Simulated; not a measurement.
# Y2C3: one candidate of a structure search, part 2 of 2

Aim: relax a trial structure of Y2C3 and see where it ends.

DFT PBE, scalar-relativistic, plane waves, PAW. Earlier steps stand in the parts before.

### 5 Spin check on a coarse mesh

Input file input.yaml:

```yaml
crystal:
  lattice:
    - [4.4146291039, 0.0, 0.0]
    - [0.0, 4.4146291039, 0.0]
    - [0.0, 0.0, 4.4146291039]
  atoms:
    - { symbol: "Y", position: [0.5, 0.5, 0.5] }
    - { symbol: "Y", position: [0.0, 0.0, 0.0] }
    - { symbol: C, position: [0.0, 0.5, 0.5], spin: 1.0 }
    - { symbol: C, position: [0.5, 0.0, 0.5], spin: 1.0 }
    - { symbol: C, position: [0.5, 0.5, 0.0], spin: 1.0 }
basis:
  ecutwfc: 420
kpoints:
  mp_grid: { grid: [4, 4, 4] }
hamiltonian:
  xc: pbe
scf:
  occupations: { method: gaussian, width: 0.1 }
  lower_state_search: "off"
output:
  forces: true
  stress: true
  eigenvalues: true
  populations: true
magnetization:
  spin_polarized: true
```

The run is started by

```sh
dft run input.yaml --threads 1 --pin off --max-ram 2560MiB --backend cpu --events-out ev --progress --plain --runs-dir out
```

Log, shortened:

```text
[...]
SCF converged after 21 iterations
Magnetization: -0.0003 μB (16.9999 up, 17.0001 down)
Absolute magnetization: 0.0003 μB (∫|ρ↑−ρ↓|, with the PAW one-centre terms)
Spin contamination: 0.0000 ħ² per cell (⟨S²⟩ above its minimum at these occupations)
Per-site moments (μB) at R_I (Å): [(-1.6793675583779447e-5, 0.910517252679375), (3.816325063937527e-6, 1.2876658475138625), (-7.106518005795798e-5, 0.910517252679375), (-7.106518005788447e-5, 0.910517252679375), (-7.106518005791595e-5, 0.910517252679375)]
Free energy (F): -8442.151628 eV
[...]
E sigma→0 (E₀):  -8442.140542 eV
Entropy (-TS):   -0.022171 eV (-4.434 meV/atom)
Fermi energy:    8.503777 eV
[...]
--- Forces (eV/Å), atoms counted from 1 ---
  atom   1  Y      0.00000000    -0.00000000    -0.00000000
  atom   2  Y     -0.00000000    -0.00000000    -0.00000000
  atom   3  C      0.00000000    -0.00000000     0.00000000
  atom   4  C      0.00000000    -0.00000000     0.00000000
  atom   5  C     -0.00000000    -0.00000000     0.00000000
[...]
--- Stress (GPa, compression-positive) ---
       -0.295146      -0.000000       0.000000
       -0.000000      -0.295146      -0.000000
        0.000000       0.000000      -0.295146
  P = ⅓ Tr σ = -0.2951 GPa (-2.951 kbar)
--- Band table (eV; the first three rows and the last of 20) ---
  k-point 0 ↑: bands = ["-34.9804", "-30.9959", "-14.8277", "-14.8277", "-14.8277", "-11.5054", "-11.5054", "-11.5054", "-1.8366", "-0.3362", "-0.3362", "7.3891", "7.3891", "7.3891", "8.7533", "8.7533", "8.7533", "10.3296", "10.3296", "10.4369", "10.4369", "10.4369", "10.5179", "10.5179"]
[...]
--- Löwdin populations: 5 sites ---
  site symbol       q [e]    m [muB]
     0      Y     10.8418    -0.0000
     1      Y      9.8463     0.0000
     2      C      4.4121    -0.0001
     3      C      4.4121    -0.0001
     4      C      4.4121    -0.0001
  spilling = 0.002226 (of n_electrons = 34.000000)
```

It took 4.8 s on 1 thread of Arm Neoverse V2, shared host; peak memory 0.32 GiB.

By site:

| atom | Löwdin electrons |
| --- | --- |
| Y1 | 10.84 |
| Y2 | 9.85 |
| C3 | 4.41 |
| C4 | 4.41 |
| C5 | 4.41 |

The same cell is solved with trial moments on C. The largest site moment that stays is 0.00 μB and the cell's total 0.00 μB. The workflow keeps spin only above 0.25 μB on a site, so the next run goes without spin.

### 6 Final relaxation

The end of the coarse run is made exact in the group found at a tolerance of 0.06 Å and reduced to its primitive cell.

Input file input.yaml:

```yaml
crystal:
  lattice:
    - [4.4146291039, 0.0, 0.0]
    - [0.0, 4.4146291039, 0.0]
    - [0.0, 0.0, 4.4146291039]
  atoms:
    - { symbol: "Y", position: [0.5, 0.5, 0.5] }
    - { symbol: "Y", position: [0.0, 0.0, 0.0] }
    - { symbol: C, position: [0.0, 0.5, 0.5] }
    - { symbol: C, position: [0.5, 0.0, 0.5] }
    - { symbol: C, position: [0.5, 0.5, 0.0] }
basis:
  ecutwfc: 420
kpoints:
  mp_grid: { grid: [8, 8, 8] }
hamiltonian:
  xc: pbe
scf:
  occupations: { method: gaussian, width: 0.1 }
output:
  forces: true
  stress: true
  eigenvalues: true
relax:
  adjacent_minimum: "off"
  f_tol: 0.01
  max_steps: 80
  cell: { stress_tol: 0.05 }
```

The run is started by

```sh
dft run input.yaml --threads 1 --pin off --max-ram 2560MiB --backend cpu --events-out ev --progress --plain --runs-dir out
```

Log:

```text
Warning: RAYON_NUM_THREADS=1 ignored (pool sized by the plan → 1); use --threads N
[... 9 set-up lines as earlier in the session ...]
Crystal: 5 atoms, lattice volume = 86.036 Å³
Basis set: ecut = 420 eV, 1743 PW (Γ), exchange–correlation on 60×60×60 points (8 copies of the dense FFT grid, shifted against one another)
Bands: 22, of which v1, the nominal top of the filled ones, is band 17 counted from 1 (16 counted from 0)
[... 1 set-up line as earlier in the session ...]
Space group: Pm-3m (ITA 221), of the structure as read, at distance tolerance 4.4e-5 Å
k-points: 35 of 512
[... 8 set-up lines as earlier in the session ...]
SCF iter   1: F=—  HF=-8442.259349 eV  |F-HF|=—  |Δ(HF+E_count)|=         —  Δρ=7.12e-3  dr2=7.18e-2  ethr=1.77e-3  ⟨swp⟩=4.6  Hψ=3273  notcnv=0
preconditioner: auto → Kerker (q_TF=auto, 2.337 Å⁻¹)  [metal: Δε(μ)=0.048 eV  Ē_g=5.696 eV  σ=0.100 eV  W_gap=0.26  n_scr=18 (ndim 8)  ℏωp=17.0 eV  f_vac=0.000  D(μ)=3.21/eV (n_scr^D=26)]
SCF iter   2: F=—  HF=-8442.246678 eV  |F-HF|=—  |Δ(HF+E_count)|=   1.27e-2  Δρ=2.98e-3  dr2=1.43e-2  ethr=2.11e-4  ⟨swp⟩=1.1  Hψ=1063  notcnv=0  defer=1
SCF iter   3: F=—  HF=-8442.244663 eV  |F-HF|=—  |Δ(HF+E_count)|=   2.02e-3  Δρ=7.95e-4  dr2=9.39e-4  ethr=4.20e-5  ⟨swp⟩=2.0  Hψ=957  notcnv=0  defer=4
SCF iter   4: F=—  HF=-8442.244592 eV  |F-HF|=—  |Δ(HF+E_count)|=   7.18e-5  Δρ=1.74e-4  dr2=2.75e-5  ethr=2.76e-6  ⟨swp⟩=2.0  Hψ=956  notcnv=0  defer=5
SCF iter   5: F=—  HF=-8442.244690 eV  |F-HF|=—  |Δ(HF+E_count)|=   9.88e-5  Δρ=3.55e-5  dr2=1.06e-6  ethr=8.10e-8  ⟨swp⟩=2.0  Hψ=1003  notcnv=0  defer=5
SCF iter   6: F=-8442.244691 eV  HF=-8442.244691 eV  |F-HF|=2.06e-8  |Δ(HF+E_count)|=   3.49e-7  Δρ=7.98e-6  dr2=4.49e-8  ethr=2.94e-10  ⟨swp⟩=6.4  Hψ=3174  notcnv=0
SCF 1 converged in 6 iterations: F = -8442.244691 eV  dr2 = 4.49e-8
relax step   1: F+E_penalty+E_count = -8442.24469085 eV  Δ(F+E_penalty+E_count) = +0.000e0 eV  max|allowed force component| = 1.565e-28 eV/Å  Δτ_max = 0.0000 Å  P = -2.019 GPa  Ω = 86.036 Å³  (6 SCF iters, dr2 threshold 1.00e-7 eV, accepted)
Crystal: 5 atoms, lattice volume = 83.610 Å³
Basis set: ecut = 420 eV, 1647 PW (Γ), exchange–correlation on 60×60×60 points (8 copies of the dense FFT grid, shifted against one another)
[... 2 set-up lines as earlier in the session ...]
iter 1 solved again at ethr=1.69e-5 eV; its pass at ethr=3.10e-3 eV (dr2=5.74e-3 eV) is discarded
SCF iter   1: F=—  HF=-8442.262016 eV  |F-HF|=—  |Δ(HF+E_count)|=         —  Δρ=2.03e-3  dr2=5.54e-3  ethr=1.69e-5  ⟨swp⟩=2.0  Hψ=4263  notcnv=0
preconditioner: auto → Kerker (q_TF=auto, 2.348 Å⁻¹)  [metal: Δε(μ)=0.048 eV  Ē_g=5.854 eV  σ=0.100 eV  W_gap=0.26  n_scr=18 (ndim 8)  ℏωp=17.2 eV  f_vac=0.000  D(μ)=3.41/eV (n_scr^D=26)]
SCF iter   2: F=—  HF=-8442.261055 eV  |F-HF|=—  |Δ(HF+E_count)|=   9.60e-4  Δρ=9.02e-4  dr2=1.28e-3  ethr=1.63e-5  ⟨swp⟩=2.1  Hψ=947  notcnv=0
SCF iter   3: F=—  HF=-8442.260833 eV  |F-HF|=—  |Δ(HF+E_count)|=   2.23e-4  Δρ=2.64e-4  dr2=9.42e-5  ethr=3.77e-6  ⟨swp⟩=2.0  Hψ=966  notcnv=0
SCF iter   4: F=—  HF=-8442.260894 eV  |F-HF|=—  |Δ(HF+E_count)|=   6.14e-5  Δρ=4.35e-5  dr2=1.86e-6  ethr=2.77e-7  ⟨swp⟩=2.0  Hψ=976  notcnv=0
iter 5 did not close the SCF: its close was put off for the readings that it lacked (scf_convergence_deferred on its scf_iter line)
SCF iter   5: F=-8442.260895 eV  HF=-8442.260895 eV  |F-HF|=7.26e-8  |Δ(HF+E_count)|=   1.08e-6  Δρ=1.19e-5  dr2=1.11e-7  ethr=5.48e-9  ⟨swp⟩=2.0  Hψ=1071  notcnv=0
SCF iter   6: F=-8442.260895 eV  HF=-8442.260895 eV  |F-HF|=2.07e-9  |Δ(HF+E_count)|=   8.30e-8  Δρ=2.14e-6  dr2=3.35e-9  ethr=3.26e-10  ⟨swp⟩=2.1  Hψ=2442  notcnv=0
SCF 2 converged in 6 iterations: F = -8442.260895 eV  dr2 = 3.35e-9
relax step   2: F+E_penalty+E_count = -8442.26089519 eV  Δ(F+E_penalty+E_count) = -1.620e-2 eV  max|allowed force component| = 3.518e-29 eV/Å  Δτ_max = 0.0000 Å  P = +0.229 GPa  Ω = 83.610 Å³  energy of the carried Pulay correction = +2.382e-3 eV  (6 SCF iters, dr2 threshold 5.00e-7 eV, accepted)
Crystal: 5 atoms, lattice volume = 83.851 Å³
iter 1 solved again at ethr=1.71e-7 eV; its pass at ethr=3.10e-3 eV (dr2=5.83e-5 eV) is discarded
SCF iter   1: F=—  HF=-8442.260773 eV  |F-HF|=—  |Δ(HF+E_count)|=         —  Δρ=2.12e-4  dr2=5.68e-5  ethr=1.71e-7  ⟨swp⟩=2.2  Hψ=4159  notcnv=0
preconditioner: auto → Kerker (q_TF=auto, 2.347 Å⁻¹)  [metal: Δε(μ)=0.047 eV  Ē_g=5.830 eV  σ=0.100 eV  W_gap=0.26  n_scr=18 (ndim 8)  ℏωp=17.2 eV  f_vac=0.000  D(μ)=3.40/eV (n_scr^D=26)]
SCF iter   2: F=—  HF=-8442.260827 eV  |F-HF|=—  |Δ(HF+E_count)|=   5.42e-5  Δρ=9.37e-5  dr2=1.21e-5  ethr=1.67e-7  ⟨swp⟩=2.1  Hψ=982  notcnv=0
SCF iter   3: F=—  HF=-8442.260825 eV  |F-HF|=—  |Δ(HF+E_count)|=   1.98e-6  Δρ=2.72e-5  dr2=9.91e-7  ethr=3.57e-8  ⟨swp⟩=2.0  Hψ=963  notcnv=0
iter 4 did not close the SCF: its close was put off for the readings that it lacked (scf_convergence_deferred on its scf_iter line)
SCF iter   4: F=-8442.260825 eV  HF=-8442.260825 eV  |F-HF|=8.76e-9  |Δ(HF+E_count)|=   2.89e-8  Δρ=4.33e-6  dr2=1.44e-8  ethr=2.91e-9  ⟨swp⟩=2.1  Hψ=991  notcnv=0
iter 5 did not close the SCF: its close was put off for the readings that it lacked (scf_convergence_deferred on its scf_iter line)
SCF iter   5: F=-8442.260825 eV  HF=-8442.260825 eV  |F-HF|=2.58e-10  |Δ(HF+E_count)|=   9.47e-9  Δρ=1.12e-6  dr2=1.18e-9  ethr=4.24e-11  ⟨swp⟩=2.0  Hψ=1082  notcnv=0
SCF iter   6: F=-8442.260825 eV  HF=-8442.260825 eV  |F-HF|=2.36e-11  |Δ(HF+E_count)|=  5.38e-10  Δρ=2.85e-7  dr2=6.95e-11  ethr=3.47e-12  ⟨swp⟩=1.0  Hψ=1952  notcnv=0
SCF 3 converged in 6 iterations: F = -8442.260825 eV  dr2 = 6.95e-11
relax step   3: F+E_penalty+E_count = -8442.26082535 eV  Δ(F+E_penalty+E_count) = +6.984e-5 eV  max|allowed force component| = 2.156e-30 eV/Å  Δτ_max = 0.0000 Å  P = -0.003 GPa  Ω = 83.851 Å³  energy of the carried Pulay correction = +2.142e-3 eV  (6 SCF iters, dr2 threshold 1.31e-7 eV, accepted)
[... 1 set-up line as earlier in the session ...]
iter 1 solved again at ethr=3.11e-8 eV; its pass at ethr=3.10e-3 eV (dr2=1.06e-5 eV) is discarded
SCF iter   1: F=—  HF=-8442.258848 eV  |F-HF|=—  |Δ(HF+E_count)|=         —  Δρ=6.63e-5  dr2=7.07e-7  ethr=3.11e-8  ⟨swp⟩=3.3  Hψ=5506  notcnv=0
preconditioner: auto → Kerker (q_TF=auto, 2.347 Å⁻¹)  [metal: Δε(μ)=0.047 eV  Ē_g=5.831 eV  σ=0.100 eV  W_gap=0.26  n_scr=18 (ndim 8)  ℏωp=17.2 eV  f_vac=0.000  D(μ)=3.39/eV (n_scr^D=26)]
SCF iter   2: F=—  HF=-8442.258913 eV  |F-HF|=—  |Δ(HF+E_count)|=   6.48e-5  Δρ=3.40e-5  dr2=1.29e-7  ethr=2.08e-9  ⟨swp⟩=2.0  Hψ=1333  notcnv=0
SCF iter   3: F=—  HF=-8442.258914 eV  |F-HF|=—  |Δ(HF+E_count)|=   6.26e-7  Δρ=6.13e-6  dr2=5.66e-9  ethr=3.79e-10  ⟨swp⟩=2.0  Hψ=1089  notcnv=0
iter 4 did not close the SCF: its close was put off for the readings that it lacked (scf_convergence_deferred on its scf_iter line)
SCF iter   4: F=-8442.258914 eV  HF=-8442.258914 eV  |F-HF|=2.00e-11  |Δ(HF+E_count)|=   1.92e-8  Δρ=2.94e-7  dr2=2.43e-11  ethr=1.67e-11  ⟨swp⟩=2.0  Hψ=1089  notcnv=0
iter 5 did not close the SCF: its close was put off for the readings that it lacked (scf_convergence_deferred on its scf_iter line)
SCF iter   5: F=-8442.258914 eV  HF=-8442.258914 eV  |F-HF|=0.00e0  |Δ(HF+E_count)|=  2.18e-11  Δρ=8.04e-8  dr2=2.91e-12  ethr=1.00e-12  ⟨swp⟩=1.0  Hψ=770  notcnv=0
iter 6 did not close the SCF: its close was put off for the readings that it lacked (scf_convergence_deferred on its scf_iter line)
SCF iter   6: F=-8442.258914 eV  HF=-8442.258914 eV  |F-HF|=1.82e-12  |Δ(HF+E_count)|=  5.46e-12  Δρ=1.39e-8  dr2=1.42e-13  ethr=1.00e-12  ⟨swp⟩=1.0  Hψ=770  notcnv=0
iter 7 did not close the SCF: its close was put off for the readings that it lacked (scf_convergence_deferred on its scf_iter line)
SCF iter   7: F=-8442.258914 eV  HF=-8442.258914 eV  |F-HF|=0.00e0  |Δ(HF+E_count)|=  1.82e-12  Δρ=2.31e-9  dr2=4.83e-15  ethr=1.00e-12  ⟨swp⟩=1.0  Hψ=770  notcnv=0
SCF iter   8: F=-8442.258914 eV  HF=-8442.258914 eV  |F-HF|=0.00e0  |Δ(HF+E_count)|=    0.00e0  Δρ=1.01e-9  dr2=9.94e-16  ethr=1.00e-12  ⟨swp⟩=1.0  Hψ=1681  notcnv=0
SCF 4 converged in 8 iterations: F = -8442.258914 eV  dr2 = 9.94e-16
relax step   4: F+E_penalty+E_count = -8442.25891382 eV  Δ(F+E_penalty+E_count) = +1.912e-3 eV  max|allowed force component| = 3.405e-30 eV/Å  Δτ_max = 0.0000 Å  P = -0.033 GPa  Ω = 83.851 Å³  stress off target by 3.29e-2 GPa  SCF on the basis re-selected at this cell (its energy is not comparable with the rows above)  (8 SCF iters)
basis re-selected at this cell: Δ(F+E_penalty+E_count) = +1.912e-3 eV, ΔP = -0.030 GPa vs the last step (what re-selecting the basis moved, of the pressure what is left beyond the Pulay correction that the steps carried, after the strain that the cell walked since its last selection, with what the two solves' SCF thresholds leave and, on support functions, any second-order correction that the steps lacked; it is no measure of the basis error at this ecutwfc). This SCF's stress stands 3.29e-2 GPa from its target on what of the cell is left free (relax.cell.stress_tol is 5.00e-2 GPa) and its largest allowed force component is 3.41e-30 eV/Å (relax.f_tol is 1.00e-2 eV/Å): within both
SCF converged after 8 iterations
Free energy (F): -8442.258914 eV
Harris-Foulkes:  -8442.258914 eV  (|F-HF|=0.00e0)
Internal energy: -8442.241952 eV  (E = F + TS)
E sigma→0 (E₀):  -8442.250433 eV
Entropy (-TS):   -0.016962 eV (-3.392 meV/atom)
Fermi energy:    8.623209 eV
--- Per-component energies (eV) ---
  E_band       = -200.420082
  E_kinetic    = 855.851665
  E_local      = -1435.757319  (includes V_loc(G=0)·N_el)
  E_nonlocal   = 184.204827
  E_hartree    = 443.901089
  E_xc         = -486.390140
  E_vxc        = -570.795379  (∫ρ·V_xc dr)
  E_paw        = -5944.707286  (= ΣΔE_a)
  E_vpaw       = -121.726071  (= ΣTr[D̂ρ^β])
  E_aug_tail   = 0.000016  (compensation charges beyond the density's cutoff)
  E_ewald      = -2059.344805
  E_smearing   = -0.016962  (= −TS)
  E_closure    = 0.000000  (closes the sum)
  Σ components = -8442.258914   (vs F -8442.258914, Δ=0.00e0)
--- Forces (eV/Å), atoms counted from 1 ---
  atom   1  Y     -0.00000000    -0.00000000     0.00000000
  atom   2  Y      0.00000000    -0.00000000    -0.00000000
  atom   3  C     -0.00000000     0.00000000     0.00000000
  atom   4  C      0.00000000     0.00000000     0.00000000
  atom   5  C     -0.00000000    -0.00000000     0.00000000
  max |Σ_I F_I| component: 4.01e-30 eV/Å
--- Stress (GPa, compression-positive) ---
       -0.032932      -0.000000      -0.000000
       -0.000000      -0.032932      -0.000000
       -0.000000      -0.000000      -0.032932
  P = ⅓ Tr σ = -0.0329 GPa (-0.329 kbar)
--- Band table (eV; the first three rows and the last of 35) ---
  k-point 0: bands = ["-34.5035", "-30.8442", "-14.3596", "-14.3596", "-14.3596", "-11.3737", "-11.3737", "-11.3737", "-1.6319", "-0.1266", "-0.1266", "7.6800", "7.6800", "7.6800", "9.0327", "9.0327", "9.0327", "10.7249", "10.7249", "10.7623", "10.7623", "10.7623"]
  k-point 1: bands = ["-34.5033", "-30.8439", "-14.3651", "-14.3586", "-14.3586", "-11.4005", "-11.3728", "-11.3728", "-1.5181", "-0.1086", "-0.0296", "7.4594", "7.6216", "7.6216", "8.6128", "8.6721", "8.6721", "10.1519", "10.6801", "10.6801", "10.8957", "10.9294"]
  k-point 2: bands = ["-34.5028", "-30.8432", "-14.3782", "-14.3563", "-14.3563", "-11.4637", "-11.3708", "-11.3708", "-1.2509", "-0.0644", "0.2506", "7.0073", "7.4949", "7.4949", "7.9749", "8.1030", "8.1030", "8.9025", "10.6209", "10.6209", "11.1381", "11.3151"]
  k-point 34: bands = ["-34.4995", "-30.8379", "-14.3858", "-14.3858", "-14.3858", "-11.5223", "-11.5223", "-11.5223", "1.1137", "1.1137", "1.1137", "5.3907", "5.3907", "5.3907", "6.4629", "6.6622", "6.6622", "10.5932", "10.5932", "10.5932", "11.9733", "11.9733"]
--- Relaxed structure (3 steps of the walk, 3 accepted, 1 SCFs on fresh bases) ---
  F+E_penalty+E_count = -8442.25891382 eV   max|allowed force component| = 3.405e-30 eV/Å   (the final SCF, on the basis selected at the relaxed cell)
  cell:  # Å, volume = 83.8507 Å³
    - [4.376922392658908, 2.1185229388259594e-33, 3.851859888774472e-34]
    - [1.6049416203226963e-33, 4.376922392658908, -6.419766481290786e-35]
    - [3.851859888774472e-34, -6.419766481290786e-35, 4.376922392658908]
  atoms:
    - { symbol: Y, position: [0.5, 0.5, 0.5] }
    - { symbol: Y, position: [-9.190562379502883e-34, -9.306898612154336e-35, -3.4900869795573074e-35] }
    - { symbol: C, position: [2.4430608856893644e-34, 0.5, 0.5] }
    - { symbol: C, position: [0.5, 1.3960347918228374e-34, 0.5] }
    - { symbol: C, position: [0.5, 0.5, 8.143536285633717e-35] }
```

Run time: 12 s. Hardware: 1 thread of Arm Neoverse V2, shared host; peak memory 0.36 GiB.

The steps of the relaxation:

| step | E - E(step 1) (eV/cell) | largest force component (eV/Å) | pressure (GPa) | volume (Å³) |
| --- | --- | --- | --- | --- |
| 1 | 0.0000 | 0.0000 | -2.02 | 86.04 |
| 2 | -0.0162 | 0.0000 | 0.23 | 83.61 |
| 3 | -0.0161 | 0.0000 | 0.00 | 83.85 |
| 4 | -0.0142 | 0.0000 | -0.03 | 83.85 |

Step 1 is the start. Step 4 repeats the geometry before it on a plane-wave basis chosen anew for that cell, so its energy need not be comparable with the rows above.

|  | before | after | change |
| --- | --- | --- | --- |
| a (Å) | 4.415 | 4.377 | -0.9 % |
| b (Å) | 4.415 | 4.377 | -0.9 % |
| c (Å) | 4.415 | 4.377 | -0.9 % |
| volume (Å³/atom) | 17.21 | 16.77 | -2.5 % |
| shortest distance (Å) | 2.207 | 2.188 | -0.9 % |
| space group (0.01 Å) | Pm-3m | Pm-3m | same |

Forces and stress were held to the start's 48 operations: a distortion of lower symmetry was not tested.

### 7 Results

The summary covers parts 1 to 2. Changes of volume or cell count from the first structure of part 1.

```
                              quantity                                                                      value
symmetry at the end (tolerance 0.05 Å)                                                space group Pm-3m (No. 221)
                     conventional cell  a = 4.377 Å, b = 4.377 Å, c = 4.377 Å, α = 90.00°, β = 90.00°, γ = 90.00°
                                volume                                                              16.77 Å³/atom
              energy over the elements                                                              +1.58 eV/atom
                       gap on the mesh                                                               none (metal)
```

What this shows: The space group Pm-3m (No. 221) is kept, and the volume per atom shrinks by 14.8 % from the first guess. The formation energy is positive, so the separate elements lie lower. No finished test with a distortion of lower symmetry is shown, so the end may be a saddle point. Other magnetic orders were not searched.
